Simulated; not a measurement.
# CH6F2OSi: the cost of one run

Program: an electronic-structure code, Gaussian basis. Level of theory: PBE0-D4, def2-SVP first, then def2-TZVP. These are calculated values, not measurements.

152 further runs of the same task are left out: 152 set aside as unsound or not needed. Runs told in other sessions of the task aren't counted.

## (1) The starting structure

The guess: 11 atoms, charge 0, spin multiplicity 1.

Atoms are counted from 1 here; the program's logs count them from 0.

Bond lengths: Si1–O2 1.737 Å, Si1–F4 1.625 Å, Si1–F5 1.599 Å, Si1–H6 1.438 Å, O2–C3 1.430 Å, O2–H7 1.164 Å, C3–H9 1.091 Å, C3–H10 1.091 Å, C3–H11 1.087 Å. Angles: O2–Si1–F4 93.9°, O2–Si1–F5 109.2°, O2–Si1–H6 127.1°, F4–Si1–F5 96.0°, F4–Si1–H6 96.2°, F5–Si1–H6 121.1°, Si1–O2–C3 132.2°, Si1–O2–H7 90.2°, C3–O2–H7 137.6°, O2–C3–H9 109.2°, O2–C3–H10 109.5°, O2–C3–H11 108.3°, H9–C3–H10 110.2°, H9–C3–H11 109.9°, H10–C3–H11 109.8°.

As a file:

```
Si    0.2557    0.3271    1.2517
O     0.2640   -0.3162   -0.3617
C    -0.5616   -0.0614   -1.5008
F    -0.9957    1.3246    0.9680
F    -0.5403   -0.6725    2.2125
H     1.1344    1.3304    1.7893
H     1.1441   -1.0240   -0.0789
H     1.6034   -0.9238    1.0625
H     0.0685    0.2307   -2.3422
H    -1.1270   -0.9606   -1.7483
H    -1.2455    0.7456   -1.2521
```

Distances that are to change: Si1–H8 1.85 Å, O2–H7 1.16 Å, Si1–O2 1.74 Å, H7–H8 1.23 Å.

## (2) Constrained relaxation of the guess

File hold/in.yaml:

```yaml
crystal:
  periodic: [false, false, false]
  atoms:
    - {symbol: Si, position_ang: [0.255700, 0.327100, 1.251700]}
    - {symbol: O, position_ang: [0.264000, -0.316200, -0.361700]}
    - {symbol: C, position_ang: [-0.561600, -0.061400, -1.500800]}
    - {symbol: F, position_ang: [-0.995700, 1.324600, 0.968000]}
    - {symbol: F, position_ang: [-0.540300, -0.672500, 2.212500]}
    - {symbol: H, position_ang: [1.134400, 1.330400, 1.789300]}
    - {symbol: H, position_ang: [1.144100, -1.024000, -0.078900]}
    - {symbol: H, position_ang: [1.603400, -0.923800, 1.062500]}
    - {symbol: H, position_ang: [0.068500, 0.230700, -2.342200]}
    - {symbol: H, position_ang: [-1.127000, -0.960600, -1.748300]}
    - {symbol: H, position_ang: [-1.245500, 0.745600, -1.252100]}
basis:
  gaussian: {orbitals: def2-SVP}
hamiltonian: {xc: pbe0, dispersion: d4}
relax: {f_tol: 0.04, max_steps: 150, escape_saddle: false, constraints: [{distance: [0, 7]}, {distance: [1, 6]}, {distance: [0, 1]}, {distance: [6, 7]}]}
```

On the command line:

```bash
> dft run in.yaml --threads 8 --pin off --events-out ev --progress --plain --max-ram 19148MiB
```

**Question.** How long does this run take on 8 threads of Arm Neoverse V1, shared host?

About 5.5 s.
